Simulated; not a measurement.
# Mn3O: one candidate structure, part 3 of 4

Aim: relax Mn3O from this start, Ni3Sn (D0_19) type (P6_3/mmc, No. 194), and see where it ends.

DFT PBE, scalar-relativistic, plane waves, PAW. Earlier steps stand in the parts before.

## 4. Coarse relaxation

File input.yaml:

```yaml
crystal:
  lattice:
    - [6.2148714857, 0.0, 0.0]
    - [-3.1074357429, 5.3822365879, 0.0]
    - [0.0, 0.0, 2.4772538741]
  atoms:
    - { symbol: Mn, position: [0.8155424979, 0.6310849959, 0.25] }
    - { symbol: Mn, position: [0.1844575021, 0.8155424979, 0.75] }
    - { symbol: Mn, position: [0.3689150041, 0.1844575021, 0.25] }
    - { symbol: Mn, position: [0.1844575021, 0.3689150041, 0.75] }
    - { symbol: Mn, position: [0.8155424979, 0.1844575021, 0.25] }
    - { symbol: Mn, position: [0.6310849959, 0.8155424979, 0.75] }
    - { symbol: O, position: [0.3333333333, 0.6666666667, 0.25] }
    - { symbol: O, position: [0.6666666667, 0.3333333333, 0.75] }
basis:
  ecutwfc: 420
kpoints:
  mp_grid: { grid: [3, 3, 8] }
hamiltonian:
  xc: pbe
scf:
  occupations: { method: gaussian, width: 0.1 }
  lower_state_search: "off"
output:
  forces: true
  stress: true
  eigenvalues: true
relax:
  adjacent_minimum: "off"
  f_tol: 0.04
  max_steps: 70
  cell: { stress_tol: 0.4 }
```

Launch:

```console
dft run input.yaml --threads 1 --pin off --max-ram 2560MiB --backend cpu --events-out ev --progress --plain --runs-dir out
```

Log:

```text
Warning: RAYON_NUM_THREADS=1 ignored (pool sized by the plan → 1); use --threads N
Engine: dft, aarch64-unknown-linux-gnu
Pseudopotentials: kind: paw
Pseudopotential: Mn, paw, valence charge 15, recommended cutoff 420 eV (normal), Mn.paw
Pseudopotential: O, paw, valence charge 6, recommended cutoff 420 eV (normal), O.paw
Functional definition: PBE
  parameter kappa = 0.804
  parameter beta = 0.06672455060314922
  exchange = pbe_x(kappa = kappa, mu = beta*pi^2/3)
  correlation = pbe_c(beta = beta)
Crystal: 8 atoms, lattice volume = 82.864 Å³
Basis set: ecut = 420 eV, 1623 PW (Γ), exchange–correlation on 90×90×36 points (8 copies of the dense FFT grid, shifted against one another)
Bands: 62, of which v1, the nominal top of the filled ones, is band 51 counted from 1 (50 counted from 0)
Symmetry: 24 space group operations
Space group: P63/mmc (ITA 194), of the structure as read, at distance tolerance 4.4e-5 Å
k-points: 15 of 72
Non-local potential: Mn, projectors of the file, l = 0: 3, l = 1: 2, l = 2: 3, l = 3: 1
Non-local potential: O, projectors of the file, l = 0: 2, l = 1: 2, l = 2: 1
PAW form: soft (Blöchl's): semilocal exchange-correlation on the pseudo side does not see the compensation charge
PAW one-centre angular grid: Mn, 590 points (default); XC on 64 Gauss nodes
PAW one-centre angular grid: O, 110 points (default); XC on 64 Gauss nodes
Initial density: superposition of atomic densities (neutral atoms: chi_scale 0, normalization atom), corrected by the library's trained network
Initial wavefunctions: pseudopotential atomic-orbital guess
Functional: x = pbe(κ = 0.804, μ = 0.2195149727645171), c = pbe(β = 0.06672455060314922)
SCF iter   1: F=—  HF=-24523.306807 eV  |F-HF|=—  |Δ(HF+E_count)|=         —  Δρ=1.62e-2  dr2=7.07e-2  ethr=1.77e-3  ⟨swp⟩=5.1  Hψ=2989  notcnv=0
preconditioner: auto → Kerker (q_TF=auto, 2.824 Å⁻¹)  [metal: Δε(μ)=0.039 eV  Ē_g=5.565 eV  σ=0.100 eV  W_gap=0.21  n_scr=32 (ndim 8)  ℏωp=30.0 eV  f_vac=0.000  D(μ)=11.30/eV (n_scr^D=170)]
SCF iter   2: F=—  HF=-24523.287977 eV  |F-HF|=—  |Δ(HF+E_count)|=   1.88e-2  Δρ=6.11e-3  dr2=1.34e-2  ethr=6.93e-5  ⟨swp⟩=2.0  Hψ=1868  notcnv=0  defer=21
SCF iter   3: F=—  HF=-24523.287241 eV  |F-HF|=—  |Δ(HF+E_count)|=   7.36e-4  Δρ=1.76e-3  dr2=2.98e-3  ethr=1.32e-5  ⟨swp⟩=2.1  Hψ=1231  notcnv=0  defer=21
SCF iter   4: F=—  HF=-24523.287049 eV  |F-HF|=—  |Δ(HF+E_count)|=   1.92e-4  Δρ=6.82e-4  dr2=4.91e-4  ethr=2.92e-6  ⟨swp⟩=2.0  Hψ=1168  notcnv=0  defer=21
SCF iter   5: F=—  HF=-24523.286968 eV  |F-HF|=—  |Δ(HF+E_count)|=   8.11e-5  Δρ=2.23e-4  dr2=8.79e-5  ethr=4.81e-7  ⟨swp⟩=2.3  Hψ=1334  notcnv=0  defer=21
SCF iter   6: F=—  HF=-24523.286927 eV  |F-HF|=—  |Δ(HF+E_count)|=   4.05e-5  Δρ=7.36e-5  dr2=6.40e-6  ethr=8.62e-8  ⟨swp⟩=2.0  Hψ=1195  notcnv=0  defer=21
SCF iter   7: F=—  HF=-24523.286927 eV  |F-HF|=—  |Δ(HF+E_count)|=   6.70e-7  Δρ=3.28e-5  dr2=1.00e-6  ethr=6.27e-9  ⟨swp⟩=2.0  Hψ=1305  notcnv=0  defer=21
SCF iter   8: F=-24523.286927 eV  HF=-24523.286927 eV  |F-HF|=4.74e-9  |Δ(HF+E_count)|=   1.12e-8  Δρ=9.01e-6  dr2=6.80e-8  ethr=9.80e-11  ⟨swp⟩=7.8  Hψ=4298  notcnv=0
SCF 1 converged in 8 iterations: F = -24523.286927 eV  dr2 = 6.80e-8
relax step   1: F+E_penalty+E_count = -24523.28692675 eV  Δ(F+E_penalty+E_count) = +0.000e0 eV  max|allowed force component| = 1.825e-1 eV/Å  Δτ_max = 0.0000 Å  P = +0.169 GPa  Ω = 82.864 Å³  (8 SCF iters, dr2 threshold 1.00e-7 eV, accepted)
Crystal: 8 atoms, lattice volume = 82.966 Å³
Initial density: handed on by an earlier stage of this run
Initial wavefunctions: those handed on with the density
iter 1 solved again at ethr=4.49e-6 eV; its pass at ethr=3.10e-3 eV (dr2=4.58e-3 eV) is discarded
SCF iter   1: F=—  HF=-24523.291443 eV  |F-HF|=—  |Δ(HF+E_count)|=         —  Δρ=1.52e-3  dr2=4.42e-3  ethr=4.49e-6  ⟨swp⟩=1.1  Hψ=2736  notcnv=0
preconditioner: auto → Kerker (q_TF=auto, 2.824 Å⁻¹)  [metal: Δε(μ)=0.010 eV  Ē_g=5.583 eV  σ=0.100 eV  W_gap=0.06  n_scr=32 (ndim 8)  ℏωp=30.0 eV  f_vac=0.000  D(μ)=10.89/eV (n_scr^D=146)]
SCF iter   2: F=—  HF=-24523.290961 eV  |F-HF|=—  |Δ(HF+E_count)|=   4.82e-4  Δρ=8.38e-4  dr2=2.05e-3  ethr=4.33e-6  ⟨swp⟩=1.0  Hψ=930  notcnv=0
SCF iter   3: F=—  HF=-24523.290507 eV  |F-HF|=—  |Δ(HF+E_count)|=   4.54e-4  Δρ=2.66e-4  dr2=1.25e-4  ethr=2.01e-6  ⟨swp⟩=2.0  Hψ=1222  notcnv=0
SCF iter   4: F=—  HF=-24523.290493 eV  |F-HF|=—  |Δ(HF+E_count)|=   1.42e-5  Δρ=1.56e-4  dr2=1.84e-5  ethr=1.23e-7  ⟨swp⟩=2.0  Hψ=1250  notcnv=0
SCF iter   5: F=—  HF=-24523.290489 eV  |F-HF|=—  |Δ(HF+E_count)|=   3.24e-6  Δρ=5.48e-5  dr2=2.89e-6  ethr=1.80e-8  ⟨swp⟩=2.3  Hψ=1461  notcnv=0
SCF iter   6: F=-24523.290489 eV  HF=-24523.290489 eV  |F-HF|=8.80e-8  |Δ(HF+E_count)|=   3.89e-7  Δρ=1.96e-5  dr2=3.62e-7  ethr=7.84e-10  ⟨swp⟩=6.1  Hψ=3864  notcnv=0
SCF 2 converged in 6 iterations: F = -24523.290489 eV  dr2 = 3.62e-7
relax step   2: F+E_penalty+E_count = -24523.29048878 eV  Δ(F+E_penalty+E_count) = -3.562e-3 eV  max|allowed force component| = 1.202e-1 eV/Å  Δτ_max = 0.0041 Å  P = -0.092 GPa  Ω = 82.966 Å³  energy of the carried Pulay correction = -2.092e-4 eV  (6 SCF iters, dr2 threshold 8.00e-7 eV, accepted)
Crystal: 8 atoms, lattice volume = 82.841 Å³
iter 1 solved again at ethr=1.20e-5 eV; its pass at ethr=3.10e-3 eV (dr2=1.22e-2 eV) is discarded
SCF iter   1: F=—  HF=-24523.295938 eV  |F-HF|=—  |Δ(HF+E_count)|=         —  Δρ=2.76e-3  dr2=1.17e-2  ethr=1.20e-5  ⟨swp⟩=1.3  Hψ=2839  notcnv=0
preconditioner: auto → Kerker (q_TF=auto, 2.825 Å⁻¹)  [metal: Δε(μ)=0.041 eV  Ē_g=5.598 eV  σ=0.100 eV  W_gap=0.22  n_scr=32 (ndim 8)  ℏωp=30.0 eV  f_vac=0.000  D(μ)=10.82/eV (n_scr^D=146)]
SCF iter   2: F=—  HF=-24523.294669 eV  |F-HF|=—  |Δ(HF+E_count)|=   1.27e-3  Δρ=1.52e-3  dr2=5.52e-3  ethr=1.15e-5  ⟨swp⟩=1.0  Hψ=930  notcnv=0
SCF iter   3: F=—  HF=-24523.293502 eV  |F-HF|=—  |Δ(HF+E_count)|=   1.17e-3  Δρ=3.94e-4  dr2=3.00e-4  ethr=5.41e-6  ⟨swp⟩=2.0  Hψ=1222  notcnv=0
SCF iter   4: F=—  HF=-24523.293423 eV  |F-HF|=—  |Δ(HF+E_count)|=   7.92e-5  Δρ=2.31e-4  dr2=4.69e-5  ethr=2.94e-7  ⟨swp⟩=2.0  Hψ=1232  notcnv=0
SCF iter   5: F=—  HF=-24523.293415 eV  |F-HF|=—  |Δ(HF+E_count)|=   7.49e-6  Δρ=1.14e-4  dr2=9.08e-6  ethr=4.60e-8  ⟨swp⟩=2.4  Hψ=1493  notcnv=0
SCF iter   6: F=—  HF=-24523.293414 eV  |F-HF|=—  |Δ(HF+E_count)|=   1.70e-6  Δρ=3.51e-5  dr2=1.08e-6  ethr=8.91e-9  ⟨swp⟩=2.6  Hψ=1567  notcnv=0
SCF iter   7: F=-24523.293414 eV  HF=-24523.293414 eV  |F-HF|=2.45e-8  |Δ(HF+E_count)|=   3.36e-8  Δρ=1.08e-5  dr2=7.66e-8  ethr=7.84e-10  ⟨swp⟩=5.3  Hψ=3738  notcnv=0
SCF 3 converged in 7 iterations: F = -24523.293414 eV  dr2 = 7.66e-8
relax step   3: F+E_penalty+E_count = -24523.29341361 eV  Δ(F+E_penalty+E_count) = -2.925e-3 eV  max|allowed force component| = 1.163e-2 eV/Å  Δτ_max = 0.0084 Å  P = +0.322 GPa  Ω = 82.841 Å³  energy of the carried Pulay correction = +4.612e-5 eV  (7 SCF iters, dr2 threshold 8.00e-7 eV, accepted)
Initial wavefunctions: pseudopotential atomic-orbital guess (no wavefunctions were taken with the density)
iter 1 solved again at ethr=1.08e-7 eV; its pass at ethr=3.10e-3 eV (dr2=1.10e-4 eV) is discarded
SCF iter   1: F=—  HF=-24523.293319 eV  |F-HF|=—  |Δ(HF+E_count)|=         —  Δρ=1.06e-5  dr2=6.82e-8  ethr=1.08e-7  ⟨swp⟩=3.4  Hψ=5671  notcnv=0
preconditioner: auto → Kerker (q_TF=auto, 2.825 Å⁻¹)  [metal: Δε(μ)=0.038 eV  Ē_g=5.589 eV  σ=0.100 eV  W_gap=0.20  n_scr=32 (ndim 8)  ℏωp=30.0 eV  f_vac=0.000  D(μ)=10.77/eV (n_scr^D=146)]
SCF iter   2: F=—  HF=-24523.293321 eV  |F-HF|=—  |Δ(HF+E_count)|=   2.34e-6  Δρ=6.06e-6  dr2=2.87e-8  ethr=6.69e-11  ⟨swp⟩=2.8  Hψ=1893  notcnv=0
SCF iter   3: F=—  HF=-24523.293321 eV  |F-HF|=—  |Δ(HF+E_count)|=   5.08e-9  Δρ=2.46e-6  dr2=6.91e-9  ethr=2.81e-11  ⟨swp⟩=2.7  Hψ=1340  notcnv=0
iter 4 did not close the SCF: its close was put off for the readings that it lacked (scf_convergence_deferred on its scf_iter line)
SCF iter   4: F=-24523.293321 eV  HF=-24523.293321 eV  |F-HF|=3.82e-10  |Δ(HF+E_count)|=  1.16e-10  Δρ=1.12e-6  dr2=9.77e-10  ethr=6.78e-12  ⟨swp⟩=2.0  Hψ=1242  notcnv=0
iter 5 did not close the SCF: its close was put off for the readings that it lacked (scf_convergence_deferred on its scf_iter line)
SCF iter   5: F=-24523.293321 eV  HF=-24523.293321 eV  |F-HF|=1.16e-10  |Δ(HF+E_count)|=  4.73e-11  Δρ=3.52e-7  dr2=1.81e-10  ethr=1.00e-12  ⟨swp⟩=2.0  Hψ=1218  notcnv=0
SCF iter   6: F=-24523.293321 eV  HF=-24523.293321 eV  |F-HF|=2.55e-11  |Δ(HF+E_count)|=  1.82e-11  Δρ=1.32e-7  dr2=4.16e-11  ethr=1.00e-12  ⟨swp⟩=2.0  Hψ=2680  notcnv=0
SCF 4 converged in 6 iterations: F = -24523.293321 eV  dr2 = 4.16e-11
relax step   4: F+E_penalty+E_count = -24523.29332114 eV  Δ(F+E_penalty+E_count) = +9.246e-5 eV  max|allowed force component| = 1.157e-2 eV/Å  Δτ_max = 0.0000 Å  P = +0.321 GPa  Ω = 82.841 Å³  stress off target by 3.84e-1 GPa  SCF on the basis re-selected at this cell (its energy is not comparable with the rows above)  (6 SCF iters)
basis re-selected at this cell: Δ(F+E_penalty+E_count) = +9.246e-5 eV, ΔP = -0.001 GPa vs the last step (what re-selecting the basis moved, of the pressure what is left beyond the Pulay correction that the steps carried, after the strain that the cell walked since its last selection, with what the two solves' SCF thresholds leave and, on support functions, any second-order correction that the steps lacked; it is no measure of the basis error at this ecutwfc). This SCF's stress stands 3.84e-1 GPa from its target on what of the cell is left free (relax.cell.stress_tol is 4.00e-1 GPa) and its largest allowed force component is 1.16e-2 eV/Å (relax.f_tol is 4.00e-2 eV/Å): within both
SCF converged after 6 iterations
Free energy (F): -24523.293321 eV
Harris-Foulkes:  -24523.293321 eV  (|F-HF|=2.55e-11)
Internal energy: -24523.239457 eV  (E = F + TS)
E sigma→0 (E₀):  -24523.266389 eV
Entropy (-TS):   -0.053864 eV (-6.733 meV/atom)
Fermi energy:    17.645874 eV
--- Per-component energies (eV) ---
  E_band       = -1134.500435
  E_kinetic    = 2204.901563
  E_local      = -11230.082960  (includes V_loc(G=0)·N_el)
  E_nonlocal   = 1532.658535
  E_hartree    = 4639.437041
  E_xc         = -836.987170
  E_vxc        = -1071.860024  (∫ρ·V_xc dr)
  E_paw        = -8105.945914  (= ΣΔE_a)
  E_vpaw       = -1848.996390  (= ΣTr[D̂ρ^β])
  E_aug_tail   = 0.004796  (compensation charges beyond the density's cutoff)
  E_ewald      = -12727.225347
  E_smearing   = -0.053864  (= −TS)
  E_closure    = -0.000000  (closes the sum)
  Σ components = -24523.293321   (vs F -24523.293321, Δ=0.00e0)
--- Forces (eV/Å), atoms counted from 1 ---
  atom   1  Mn    -0.00000000     0.01156812    -0.00000000
  atom   2  Mn    -0.01001829     0.00578406     0.00000000
  atom   3  Mn    -0.01001829    -0.00578406    -0.00000000
  atom   4  Mn     0.00000000    -0.01156812     0.00000000
  atom   5  Mn     0.01001829    -0.00578406    -0.00000000
  atom   6  Mn     0.01001829     0.00578406     0.00000000
  atom   7  O      0.00000000    -0.00000000     0.00000000
  atom   8  O     -0.00000000     0.00000000    -0.00000000
  max |Σ_I F_I| component: 7.81e-18 eV/Å
--- Stress (GPa, compression-positive) ---
        0.289400      -0.000000       0.000000
       -0.000000       0.289400      -0.000000
        0.000000      -0.000000       0.384480
  P = ⅓ Tr σ = 0.3211 GPa (3.211 kbar)
--- Band table (eV; the first three rows and the last of 15) ---
  k-point 0: bands = ["-61.8278", "-61.7685", "-61.7685", "-61.6754", "-61.6754", "-61.6401", "-30.8264", "-30.7519", "-30.6925", "-30.6925", "-30.6801", "-30.6801", "-30.5038", "-30.4248", "-30.4119", "-30.4119", "-30.3505", "-30.3505", "-30.2254", "-30.2254", "-30.1963", "-30.1963", "-30.1727", "-30.0517", "-4.0763", "-3.9309", "9.3709", "9.3709", "9.8207", "9.8207", "11.8798", "12.1755", "12.3783", "13.7649", "13.8739", "13.8739", "13.8771", "14.9389", "14.9389", "16.0939", "16.3508", "16.5621", "16.5621", "16.6102", "16.6673", "16.6673", "16.8833", "16.8833", "16.9654", "16.9654", "17.0056", "17.0056", "17.2024", "17.2024", "18.3250", "18.3250", "18.4159", "18.5838", "18.8700", "18.9336", "18.9336", "19.5143"]
  k-point 1: bands = ["-61.8128", "-61.7571", "-61.7571", "-61.6710", "-61.6710", "-61.6393", "-30.8101", "-30.7197", "-30.6842", "-30.6842", "-30.6741", "-30.6741", "-30.5622", "-30.4737", "-30.4737", "-30.4231", "-30.3302", "-30.3302", "-30.3296", "-30.3296", "-30.2416", "-30.1611", "-30.1611", "-30.0724", "-3.9406", "-3.8120", "9.4975", "9.4975", "10.0166", "10.0166", "11.3400", "11.4898", "12.3752", "14.1234", "14.1234", "14.1429", "14.4113", "14.9643", "14.9643", "16.1297", "16.1297", "16.1639", "16.1639", "16.2951", "16.3495", "16.5123", "16.5128", "16.5128", "16.8970", "16.8970", "17.3878", "17.3878", "17.4081", "17.4081", "17.9306", "18.8290", "18.8290", "18.9029", "18.9341", "19.0160", "19.0160", "19.0628"]
  k-point 2: bands = ["-61.7736", "-61.7282", "-61.7282", "-61.6621", "-61.6621", "-61.6405", "-30.7772", "-30.7170", "-30.7170", "-30.6906", "-30.6900", "-30.6900", "-30.6303", "-30.5241", "-30.5241", "-30.4679", "-30.4679", "-30.4319", "-30.3980", "-30.3158", "-30.3158", "-30.1674", "-30.1674", "-30.1342", "-3.5945", "-3.5074", "9.7790", "9.7790", "9.8759", "10.0861", "10.3833", "10.3833", "13.3364", "14.7258", "14.7258", "14.8115", "14.8115", "14.8776", "15.1134", "15.3450", "15.3450", "15.4114", "15.4114", "15.8182", "16.0217", "16.8321", "16.8321", "17.0424", "17.0424", "17.4289", "17.5069", "17.7421", "17.7421", "17.8900", "17.8900", "18.5037", "18.9816", "18.9874", "19.0080", "19.1074", "19.1074", "19.1414"]
  k-point 14: bands = ["-61.6795", "-61.6795", "-61.6688", "-61.6688", "-61.6683", "-61.6683", "-30.8648", "-30.8648", "-30.8470", "-30.8470", "-30.7929", "-30.7929", "-30.5804", "-30.5804", "-30.5049", "-30.5049", "-30.4315", "-30.4315", "-30.3822", "-30.3822", "-30.2537", "-30.2537", "-30.2348", "-30.2348", "-3.0339", "-3.0339", "8.3015", "8.3015", "10.2803", "10.2803", "10.3355", "10.3355", "14.2770", "14.2770", "14.6899", "14.6899", "14.8599", "14.8599", "15.2938", "15.2938", "15.3542", "15.3542", "15.8170", "15.8170", "17.0715", "17.0715", "17.1813", "17.1813", "17.3555", "17.3555", "18.2354", "18.2354", "18.4141", "18.4141", "18.8504", "18.8504", "18.9206", "18.9206", "19.1554", "19.1554", "19.5434", "19.5434"]
--- Relaxed structure (3 steps of the walk, 3 accepted, 1 SCFs on fresh bases) ---
  F+E_penalty+E_count = -24523.29332114 eV   max|allowed force component| = 1.157e-2 eV/Å   (the final SCF, on the basis selected at the relaxed cell)
  cell:  # Å, volume = 82.8414 Å³
    - [6.214929482244519, 2.8867934506163817e-11, 3.233949122350567e-20]
    - [-3.10746474114726, 5.382286814338188, -1.6169745611883423e-20]
    - [1.2890552942884973e-20, -2.2798937789006324e-34, 2.476534109953773]
  atoms:
    - { symbol: Mn, position: [0.8143825831790168, 0.6287651663580331, 0.25] }
    - { symbol: Mn, position: [0.18561741682098362, 0.8143825831790167, 0.75] }
    - { symbol: Mn, position: [0.371234833641967, 0.18561741682098348, 0.25] }
    - { symbol: Mn, position: [0.1856174168209835, 0.3712348336419671, 0.75] }
    - { symbol: Mn, position: [0.8143825831790166, 0.1856174168209835, 0.25] }
    - { symbol: Mn, position: [0.6287651663580331, 0.8143825831790167, 0.75] }
    - { symbol: O, position: [0.33333333333333337, 0.6666666666666667, 0.25] }
    - { symbol: O, position: [0.666666666666667, 0.33333333333333337, 0.75] }
```

Wall time 42 s (1 thread of Arm Neoverse N1, shared host); peak memory 0.38 GiB.

The steps of the relaxation:

```
step  E - E(step 1) (eV/cell)  largest force component (eV/Å)  pressure (GPa)  volume (Å³)
   1                   0.0000                          0.1825            0.17        82.86
   2                  -0.0036                          0.1202           -0.09        82.97
   3                  -0.0065                          0.0116            0.32        82.84
   4                  -0.0064                          0.0116            0.32        82.84
```

Step 1 is the start. Step 4 repeats the geometry before it on a plane-wave basis chosen anew for that cell, so its energy need not be comparable with the rows above.

|  | before | after | change |
| --- | --- | --- | --- |
| a (Å) | 6.215 | 6.215 | 0.0 % |
| b (Å) | 6.215 | 6.215 | 0.0 % |
| c (Å) | 2.477 | 2.477 | 0.0 % |
| volume (Å³/atom) | 10.36 | 10.36 | 0.0 % |
| shortest distance (Å) | 2.025 | 2.015 | -0.5 % |
| space group (0.01 Å) | P6_3/mmc | P6_3/mmc | same |

The run keeps the 24 symmetry operations of the start, so it could not have lowered the symmetry.

[end of part 3 of 4]
